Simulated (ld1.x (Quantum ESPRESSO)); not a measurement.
# Pseudopotential generation for osmium: TM, PBE

Aim: build the potential from the settings below, then test how well it stands in for the atom: other configurations, scattering, ghost states and the plane-wave cutoff that it needs.

Program: ld1.x (Quantum ESPRESSO) 7.5. Reference atom: PBE, scalar-relativistic, spherical and spin-unpolarised. All values are calculated.

## (1) The design

Typed settings, in words:

```json
{
 "element": "osmium (Os, Z = 76)",
 "type": "norm-conserving Troullier–Martins (Kleinman–Bylander form)",
 "frozen core": "[Kr] 4d10 4f14 5s2",
 "valence charge": "14",
 "reference configuration": "5p6 5d6 6s1.5 6p0 (charge +0.5)",
 "partial waves": "6s (bound): rc 2.30 bohr; 5p (bound): rc 1.85 bohr; 5d (bound): rc 1.75 bohr",
 "local potential": "all-electron potential smoothed inside 1.35 bohr (lloc = -1)",
 "core correction": "a·sin(br)/r model core, default radius (core density twice the valence density)"
}
```

An earlier all-electron run gives the scale for the radii.

All-electron outer shells of the reference configuration (PBE, scalar-relativistic, ld1.x):

```csv
shell,level (eV),outermost node (bohr),outermost maximum (bohr)
5s,-95.43,0.51,0.91
4f,-55.85,–,0.40
5p,-54.73,0.55,1.03
5d,-10.07,0.60,1.36
6s,-9.55,1.20,2.45
6p,-4.05,1.43,3.30
```

## (2) Generation

Os.in

```
 &input
   title='Os', zed=76., rel=1, dft='PBE', iswitch=3,
   config='[Xe] 4f14 5d6 6s1.5 6p0',
   nld=3, rlderiv=2.50, eminld=-6.0, emaxld=5.0, deld=0.02
 /
 &inputp
   pseudotype=2, tm=.true., lloc=-1, rcloc=1.35,
   nlcc=.true.,
   file_pseudopw='Os.UPF', file_wfcaegen='ae.wfc', file_wfcncgen='nc.wfc', file_beta='beta', file_chi='chi'
 /
3
6S  1  0   1.50   0.00  2.30  2.30  0.0
5P  2  1   6.00   0.00  1.85  1.85  0.0
5D  3  2   6.00   0.00  1.75  1.75  0.0
 &test
   configts(1)='5p6 5d6 6s1.5 6p0'
 /
```

On the command line:

```bash
$ ld1.x < Os.in > Os.out
```

The output, Os.out (without the banner and most projector matrices):

```text
     Program LD1 v.7.5
     --------------------------- All-electron run ----------------------------

     Os
     scalar relativistic calculation

     atomic number is 76.00
     dft =PBE   lsd =0 sic =0 latt =0  beta=0.20 tr2=1.0E-14
     Exchange-correlation= PBE
                           (   1   4   3   4   0   0   0)
     mesh =1275 r(mesh) =  98.91557 a.u. xmin = -7.00 dx = 0.01250
     1 Ry =  13.60569312 eV, c = 137.03599908

     n l     nl                  e(Ry)          e(Ha)          e(eV)
     1 0     1S 1( 2.00)     -5430.4320     -2715.2160    -73884.7907
     2 0     2S 1( 2.00)      -945.9825      -472.9912    -12870.7471
     2 1     2P 1( 6.00)      -823.6437      -411.8219    -11206.2438
     3 0     3S 1( 2.00)      -220.3626      -110.1813     -2998.1864
     3 1     3P 1( 6.00)      -184.4478       -92.2239     -2509.5407
     4 0     4S 1( 2.00)       -46.7293       -23.3646      -635.7842
     4 1     4P 1( 6.00)       -34.9521       -17.4761      -475.5478
     3 2     3D 1(10.00)      -144.3613       -72.1806     -1964.1351
     5 0     5S 1( 2.00)        -7.0139        -3.5070       -95.4294
     5 1     5P 1( 6.00)        -4.0229        -2.0114       -54.7340
     4 2     4D 1(10.00)       -20.3391       -10.1696      -276.7277
     4 3     4F 1(14.00)        -4.1046        -2.0523       -55.8460
     5 2     5D 1( 6.00)        -0.7401        -0.3700       -10.0692
     6 0     6S 1( 1.50)        -0.7018        -0.3509        -9.5488
     6 1     6P 1( 0.00)        -0.2979        -0.1490        -4.0533

     final scf error:  7.3E-15 reached in  33 iterations

     Etot =  -34507.428566 Ry,  -17253.714283 Ha, -469497.483533 eV

     Ekin =   38256.634834 Ry,   19128.317417 Ha,  520508.033469 eV
     Encl =  -85510.578015 Ry,  -42755.289007 Ha,-1163430.683240 eV
     Eh   =   13422.638156 Ry,    6711.319078 Ha,  182624.295650 eV
     Exc  =    -676.123541 Ry,    -338.061771 Ha,   -9199.129412 eV

     normalization and overlap integrals

     s(1S/1S) =  1.000000  <r> =   0.0177  <r2> =    0.0004  r(max) =   0.0110
     s(2S/2S) =  1.000000  <r> =   0.0749  <r2> =    0.0066  r(max) =   0.0636
     s(2P/2P) =  1.000000  <r> =   0.0673  <r2> =    0.0055  r(max) =   0.0520
     s(3S/3S) =  1.000000  <r> =   0.1939  <r2> =    0.0430  r(max) =   0.1794
     s(3P/3P) =  1.000000  <r> =   0.1945  <r2> =    0.0439  r(max) =   0.1772
     s(4S/4S) =  1.000000  <r> =   0.4318  <r2> =    0.2104  r(max) =   0.4042
     s(4P/4P) =  1.000000  <r> =   0.4594  <r2> =    0.2400  r(max) =   0.4250
     s(3D/3D) =  1.000000  <r> =   0.1762  <r2> =    0.0364  r(max) =   0.1450
     s(5S/5S) =  1.000000  <r> =   1.0061  <r2> =    1.1365  r(max) =   0.9110
     s(5P/5P) =  1.000000  <r> =   1.1697  <r2> =    1.5499  r(max) =   1.0323
     s(4D/4D) =  1.000000  <r> =   0.4890  <r2> =    0.2767  r(max) =   0.4357
     s(4F/4F) =  1.000000  <r> =   0.5566  <r2> =    0.3823  r(max) =   0.4042
     s(5D/5D) =  1.000000  <r> =   1.7847  <r2> =    3.8187  r(max) =   1.3590
     s(6S/6S) =  1.000000  <r> =   2.8714  <r2> =    9.3736  r(max) =   2.4455
     s(6P/6P) =  1.000000  <r> =   4.0634  <r2> =   19.0211  r(max) =   3.3011

     ------------------------ End of All-electron run ------------------------

     --------------------- Generating NC pseudopotential ---------------------

      Generating local potential from pseudized AE potential:
      Matching radius rcloc =   1.3500

      Local pseudo, rcloc= 1.342 Estimated cut-off energy=    13.87 Ry

      Computing core charge for nlcc:

       r > 0.86 : true rho core
       r < 0.86 : rho core = a sin(br)/r    a=  33.11  b=   3.05

      Integrated core pseudo-charge :  13.44

      Wfc   6S  rcut= 2.326  Using Troullier-Martins method

      Wfc   5P  rcut= 1.858  Using Troullier-Martins method

      Wfc   5D  rcut= 1.767  Using Troullier-Martins method

     ------------------- End of pseudopotential generation -------------------

     [... the all-electron block is printed once more ...]


     Computing logarithmic derivative in   2.49188
     Computing logarithmic derivative in   2.49188
     Computing the partial wave expansion
     R is outside the sphere for l=    0 j= 0.00
     R is outside the sphere for l=    1 j= 0.00
     R is outside the sphere for l=    2 j= 0.00

     ---------------------- Testing the pseudopotential ----------------------

     Os
     scalar relativistic calculation

     atomic number is 76.00   valence charge is 14.00
     dft =PBE   lsd =0 sic =0 latt =0  beta=0.20 tr2=1.0E-14
     mesh =1275 r(mesh) =  98.91557 xmin = -7.00 dx = 0.01250

     n l     nl             e AE (Ry)        e PS (Ry)    De AE-PS (Ry)
     2 1     5P   1( 6.00)       -4.02287       -4.02287        0.00000
     3 2     5D   1( 6.00)       -0.74007       -0.74007        0.00000
     1 0     6S   1( 1.50)       -0.70182       -0.70182        0.00000
     3 1     6P   1( 0.00)       -0.29791       -0.30681        0.00890  !

     eps = 9.3E-18  iter =  6

     Etot =  -34507.428566 Ry,  -17253.714283 Ha, -469497.483533 eV
     Etotps =  -160.895163 Ry,     -80.447581 Ha,   -2189.090211 eV

     Ekin =      49.520760 Ry,      24.760380 Ha,     673.764261 eV
     Encl =    -284.208829 Ry,    -142.104414 Ha,   -3866.858105 eV
     Ehrt =     103.733461 Ry,      51.866730 Ha,    1411.365631 eV
     Ecxc =     -50.051260 Ry,     -25.025630 Ha,    -680.982083 eV
     (Ecc =     -30.406731 Ry,     -15.203366 Ha,    -413.704657 eV)
     Epseu=      20.110705 Ry,      10.055353 Ha,     273.620085 eV

     ---------------------- End of pseudopotential test ----------------------
```

Wall time 3.2 s (1 thread of Neoverse-V1, shared host). (Generation and the later configuration tests together.)

Partial waves on a coarse radial grid (AE all-electron, PS pseudo):

```csv
r (bohr),5p AE,5p PS
0.115,0.3199,0.0318
0.230,-0.0598,0.1231
0.345,-0.5624,0.2626
0.460,-0.3670,0.4325
0.575,0.1207,0.6114
0.690,0.5746,0.7768
0.805,0.8822,0.9089
0.920,1.0403,0.9934
1.035,1.0824,1.0243
1.150,1.0469,1.0042
1.265,0.9662,0.9428
1.380,0.8635,0.8538
1.495,0.7542,0.7514
1.610,0.6478,0.6474
1.725,0.5495,0.5494
1.840,0.4616,0.4616
1.955,0.3848,0.3848
2.070,0.3189,0.3189
2.185,0.2630,0.2630
2.300,0.2161,0.2161
2.415,0.1769,0.1769
2.530,0.1445,0.1445
2.645,0.1177,0.1177
2.760,0.0957,0.0957
2.875,0.0777,0.0777
2.990,0.0629,0.0629
```

## (3) Testing the new file in other configurations

Os.test.in

```
 &input
   title='Os', zed=76., rel=1, dft='PBE', iswitch=2,
   config='[Xe] 4f14 5d6 6s1.5 6p0'
 /
 &test
   file_pseudo='Os.UPF', nconf=8,
   configts(1)='5p6 5d6 6s1.5 6p0',
   configts(2)='5p6 5d6 6s2 6p0',
   configts(3)='5p6 5d6 6s1 6p0',
   configts(4)='5p6 5d6 6s0 6p0',
   configts(5)='5p6 5d5 6s2 6p1',
   configts(6)='5p5 5d6 6s2 6p0',
   configts(7)='5p6 5d6 6s0 6p2',
   configts(8)='5p6 5d7 6s0 6p0'
 /
```

On the command line:

```bash
$ ld1.x < Os.test.in > Os.test.out
```

Os.test.out, the pseudopotential blocks, each with the warnings that came before it:

```text
     ---------------------- Testing the pseudopotential ----------------------

     Os
     scalar relativistic calculation

     atomic number is 76.00   valence charge is 14.00
     dft =PBE   lsd =0 sic =0 latt =0  beta=0.20 tr2=1.0E-14
     mesh =1275 r(mesh) =  98.91557 xmin = -7.00 dx = 0.01250

     n l     nl             e AE (Ry)        e PS (Ry)    De AE-PS (Ry)
     2 1     5P   1( 6.00)       -4.02287       -4.02287        0.00000
     3 2     5D   1( 6.00)       -0.74007       -0.74007        0.00000
     1 0     6S   1( 1.50)       -0.70182       -0.70182        0.00000
     3 1     6P   1( 0.00)       -0.29791       -0.30681        0.00890  !

     eps = 1.9E-16  iter =  6

     Etot =  -34507.428566 Ry,  -17253.714283 Ha, -469497.483529 eV
     Etotps =  -160.895163 Ry,     -80.447581 Ha,   -2189.090211 eV

     Ekin =      49.520760 Ry,      24.760380 Ha,     673.764260 eV
     Encl =    -284.208828 Ry,    -142.104414 Ha,   -3866.858101 eV
     Ehrt =     103.733460 Ry,      51.866730 Ha,    1411.365629 eV
     Ecxc =     -50.051260 Ry,     -25.025630 Ha,    -680.982083 eV
     (Ecc =     -30.406731 Ry,     -15.203366 Ha,    -413.704657 eV)
     Epseu=      20.110705 Ry,      10.055353 Ha,     273.620084 eV

     ---------------------- End of pseudopotential test ----------------------

     ---------------------- Testing the pseudopotential ----------------------

     Os
     [...]
     n l     nl             e AE (Ry)        e PS (Ry)    De AE-PS (Ry)
     2 1     5P   1( 6.00)       -3.73661       -3.73961        0.00300
     3 2     5D   1( 6.00)       -0.45972       -0.46065        0.00093
     1 0     6S   1( 2.00)       -0.45176       -0.45143       -0.00033
     3 1     6P   1( 0.00)       -0.09329       -0.09948        0.00619  !

     eps = 2.7E-15  iter =  9

     Etot =  -34507.716204 Ry,  -17253.858102 Ha, -469501.397053 eV
     Etotps =  -161.182829 Ry,     -80.591415 Ha,   -2193.004113 eV
     dEtot_ae =      -0.287639 Ry
     dEtot_ps =      -0.287666 Ry,   Delta E=       0.000028 Ry

     [...]
     ---------------------- End of pseudopotential test ----------------------

     ---------------------- Testing the pseudopotential ----------------------

     Os
     [...]
     n l     nl             e AE (Ry)        e PS (Ry)    De AE-PS (Ry)
     2 1     5P   1( 6.00)       -4.33036       -4.32699       -0.00337
     3 2     5D   1( 6.00)       -1.03916       -1.03819       -0.00097
     1 0     6S   1( 1.00)       -0.96585       -0.96642        0.00057
     3 1     6P   1( 0.00)       -0.52175       -0.53333        0.01158  !

     eps = 4.4E-15  iter =  7

     Etot =  -34507.012330 Ry,  -17253.506165 Ha, -469491.820349 eV
     Etotps =  -160.478646 Ry,     -80.239323 Ha,   -2183.423208 eV
     dEtot_ae =       0.416236 Ry
     dEtot_ps =       0.416517 Ry,   Delta E=      -0.000281 Ry

     [...]
     ---------------------- End of pseudopotential test ----------------------

     ---------------------- Testing the pseudopotential ----------------------

     Os
     [...]
     n l     nl             e AE (Ry)        e PS (Ry)    De AE-PS (Ry)
     2 1     5P   1( 6.00)       -5.00008       -4.98989       -0.01020  !
     3 2     5D   1( 6.00)       -1.68483       -1.68246       -0.00237
     1 0     6S   1( 0.00)       -1.52855       -1.53152        0.00297
     3 1     6P   1( 0.00)       -1.01023       -1.02812        0.01789  !

     eps = 6.6E-15  iter =  7

     Etot =  -34505.769134 Ry,  -17252.884567 Ha, -469474.905810 eV
     Etotps =  -159.233449 Ry,     -79.616725 Ha,   -2166.481449 eV
     dEtot_ae =       1.659432 Ry
     dEtot_ps =       1.661713 Ry,   Delta E=      -0.002282 Ry

     [...]
     ---------------------- End of pseudopotential test ----------------------

     ---------------------- Testing the pseudopotential ----------------------

     Os
     [...]
     n l     nl             e AE (Ry)        e PS (Ry)    De AE-PS (Ry)
     2 1     5P   1( 6.00)       -4.05080       -4.04299       -0.00781  !
     3 2     5D   1( 5.00)       -0.70918       -0.70093       -0.00826  !
     1 0     6S   1( 2.00)       -0.59522       -0.58701       -0.00821  !
     3 1     6P   1( 1.00)       -0.17682       -0.18239        0.00557  !

     eps = 5.1E-15  iter = 13

     Etot =  -34507.267513 Ry,  -17253.633757 Ha, -469495.292301 eV
     Etotps =  -160.743505 Ry,     -80.371753 Ha,   -2187.026801 eV
     dEtot_ae =       0.161052 Ry
     dEtot_ps =       0.151658 Ry,   Delta E=       0.009394 Ry

     [...]
     ---------------------- End of pseudopotential test ----------------------

     BEWARE! Errors in PS-KS equations
     Warning: n=1, l=0 expected 0 nodes, found 1
     Warning: n=2, l=1 expected 0 nodes, found 1
     Warning: n=3, l=2 expected 0 nodes, found 1
     ---------------------- Testing the pseudopotential ----------------------

     Os
     [...]
     n l     nl             e AE (Ry)        e PS (Ry)    De AE-PS (Ry)
     2 1     5P   1( 5.00)       -4.66496       -6.12008        1.45512  !
     3 2     5D   1( 6.00)       -1.26416       -2.65972        1.39556  !
     1 0     6S   1( 2.00)       -1.06114       -1.06114        0.00000
     3 1     6P   1( 0.00)       -0.57353       -0.74559        0.17206  !

     eps = 6.2E-16  iter = 31

     Etot =  -34503.532921 Ry,  -17251.766461 Ha, -469444.480588 eV
     Etotps =  -155.809520 Ry,     -77.904760 Ha,   -2119.896517 eV
     dEtot_ae =       3.895644 Ry
     dEtot_ps =       5.085643 Ry,   Delta E=      -1.189998 Ry

     [...]
     ---------------------- End of pseudopotential test ----------------------

     ---------------------- Testing the pseudopotential ----------------------

     Os
     [...]
     n l     nl             e AE (Ry)        e PS (Ry)    De AE-PS (Ry)
     2 1     5P   1( 6.00)       -3.98647       -3.95836       -0.02811  !
     3 2     5D   1( 6.00)       -0.68651       -0.67081       -0.01570  !
     1 0     6S   1( 0.00)       -0.61347       -0.60636       -0.00711  !
     3 1     6P   1( 2.00)       -0.20604       -0.20828        0.00224

     eps = 6.7E-15  iter = 16

     Etot =  -34506.947840 Ry,  -17253.473920 Ha, -469490.942921 eV
     Etotps =  -160.430614 Ry,     -80.215307 Ha,   -2182.769696 eV
     dEtot_ae =       0.480726 Ry
     dEtot_ps =       0.464549 Ry,   Delta E=       0.016177 Ry

     [...]
     ---------------------- End of pseudopotential test ----------------------

     ---------------------- Testing the pseudopotential ----------------------

     Os
     [...]
     n l     nl             e AE (Ry)        e PS (Ry)    De AE-PS (Ry)
     2 1     5P   1( 6.00)       -4.14019       -4.13103       -0.00917  !
     3 2     5D   1( 7.00)       -0.89997       -0.89881       -0.00116
     1 0     6S   1( 0.00)       -0.89341       -0.89735        0.00394
     3 1     6P   1( 0.00)       -0.47819       -0.48808        0.00989  !

     eps = 6.2E-15  iter =  8

     Etot =  -34507.051868 Ry,  -17253.525934 Ha, -469492.358302 eV
     Etotps =  -160.514491 Ry,     -80.257246 Ha,   -2183.910906 eV
     dEtot_ae =       0.376697 Ry
     dEtot_ps =       0.380672 Ry,   Delta E=      -0.003975 Ry

     [...]
     ---------------------- End of pseudopotential test ----------------------
```

1 test gave no usable energy difference (5p5 5d6 6s2 6p0).

Excitation and ionisation energies from 5p6 5d6 6s1.5 6p0, with the error of the potential. The frozen-core shift comes from a second all-electron run, not shown, with the core orbitals held at their reference shape; it is that run's ΔE less the relaxed one.

```csv
valence configuration,charge,ΔE all-electron (eV),error AE − PS (meV),frozen-core shift (meV)
5p6 5d6 6s2 6p0,0,-3.914,+0.4,-1.5
5p6 5d6 6s1 6p0,+1,5.663,-3.8,+2.0
5p6 5d6 6s0 6p0,+2,22.578,-31,+7.7
5p6 5d5 6s2 6p1,0,2.191,+128,+0.1
5p6 5d6 6s0 6p2,0,6.541,+220,+1.1
5p6 5d7 6s0 6p0,+1,5.125,-54,+13
```

## (4) Does it scatter like the atom?

Taken from the files of the generation run. The phase is arctan(r·u′/u) with u = r·R, unwrapped, with energies in Ry. A pole is an energy at which the radial function vanishes at the test radius. The pseudo phase is shifted by a multiple of π to meet the all-electron one at the reference energy. Levels narrower than the energy grid can be missing from the poles. The last column is the largest difference on the grid between −1 and +1 Ry.

| channel | radius (bohr) | reference (Ry) | poles AE | poles PS | window around the reference with phases within 0.05 rad (Ry) | largest difference near zero (rad) |
| --- | --- | --- | --- | --- | --- | --- |
| s | 2.49 | -0.70 | 2.13 | 1.19, 3.74 | below 0.7 | 0.054 |
| p | 2.49 | -4.02 | -3.93, 4.02 | -3.93, 3.37 | below -0.2 | 0.207 |
| d | 2.49 | -0.74 | -0.14 | -0.15 | below 2.5 | 0.002 |

Phases (rad) along the scan:

```csv
E (Ry),p AE,p PS,s AE,s PS
-6.00,1.381,1.381,1.390,1.381
-5.48,1.365,1.365,1.376,1.368
-4.96,1.338,1.338,1.360,1.354
-4.44,1.260,1.259,1.342,1.336
-3.92,-1.585,-1.586,1.319,1.312
-3.40,-1.752,-1.752,1.288,1.281
-2.88,-1.797,-1.798,1.244,1.237
-2.36,-1.836,-1.838,1.177,1.169
-1.84,-1.884,-1.887,1.060,1.051
-1.32,-1.951,-1.957,0.805,0.797
-0.80,-2.060,-2.075,0.123,0.122
-0.28,-2.272,-2.317,-0.822,-0.833
0.24,-2.781,-2.933,-1.226,-1.255
0.76,-3.679,-3.863,-1.393,-1.447
1.28,-4.212,-4.310,-1.483,-1.601
1.80,-4.434,-4.497,-1.542,-2.239
2.32,-4.548,-4.597,-1.586,-4.471
2.84,-4.617,-4.662,-1.623,-4.621
3.36,-4.666,-4.712,-1.658,-4.682
3.88,-4.703,-4.755,-1.694,-4.722
4.40,-4.735,-4.798,-1.736,-4.754
4.92,-4.764,-4.848,-1.792,-4.784
```

## (5) Cutoff and ghost test in a Bessel basis

This step uses the generator's waves and projectors in a separate script. Basis: spherical Bessel functions vanishing at 20 bohr, q² up to the cutoff; potential fixed at the reference.

All-electron valence levels (Ry): 6s -0.7018, 5p -4.0229, 6p -0.2979, 5d -0.7401. The lowest levels of each channel (Ry) by cutoff; the last column sums, over occupied levels, occupation times the distance from the level at 400 Ry. A positive value at high cutoff is not a bound level.

```csv
cutoff (Ry),s #1,s #2,p #1,p #2,d #1,f #1,Σ f·Δε (mRy)
8,-5.6668,-0.6960,-3.0957,-0.2248,-0.3034,0.0337,8191.8
12,-9.3300,-0.6983,-3.7147,-0.2686,-0.4887,0.0336,3362.4
18,-12.2855,-0.7014,-3.9853,-0.2969,-0.6601,0.0336,706.0
25,-13.4944,-0.7017,-4.0210,-0.3048,-0.7190,0.0336,138.3
30,-13.9902,-0.7017,-4.0216,-0.3059,-0.7343,0.0336,42.2
40,-14.4492,-0.7018,-4.0222,-0.3064,-0.7399,0.0336,4.9
50,-14.5794,-0.7018,-4.0228,-0.3066,-0.7400,0.0336,0.8
60,-14.6158,-0.7018,-4.0229,-0.3067,-0.7400,0.0336,0.2
400,-14.6331,-0.7018,-4.0229,-0.3068,-0.7401,0.0336,0.0
```

The sum stays within 10 mRy from 40 Ry and within 1 mRy from 50 Ry. The sum leaves out empty levels, which can need more. Ghost test: ghost state, bound below the all-electron valence or empty levels of the same l: s at -199.1 eV.

## (6) What came out

```
                                                quantity                                            value
               cutoffs for 10 and 1 mRy, occupied levels                                  40 Ry and 50 Ry
                                            bound ghosts                                  s at -199.09 eV
                            largest test error (AE − PS)  +220 meV, for 5p6 5d6 6s0 6p2 (1 test unsolved)
largest phase difference near zero energy, channels read                                        0.207 rad
```

In words: It has a bound ghost (s), a state that the atom doesn't have, and that rules the file out. The worst unpolarised test, 5p6 5d6 6s0 6p2, is off by 220 meV on 6.5 eV; by total energies transferability rates as poor. Freezing the core alone would shift it much less, so the error comes from the pseudisation. Of the tests 1 gave no usable energy difference, which is a warning in itself. The potential is of middling hardness: the looser tolerance needs 40 Ry. Of the channels read, p scatters worst near zero energy, by up to 0.21 rad. Note that the frozen 4f shell (-56 eV) lies hardly deeper, if at all, than the valence 5p shell (-55 eV). These are tests on the free atom; a crystal test is still owed.
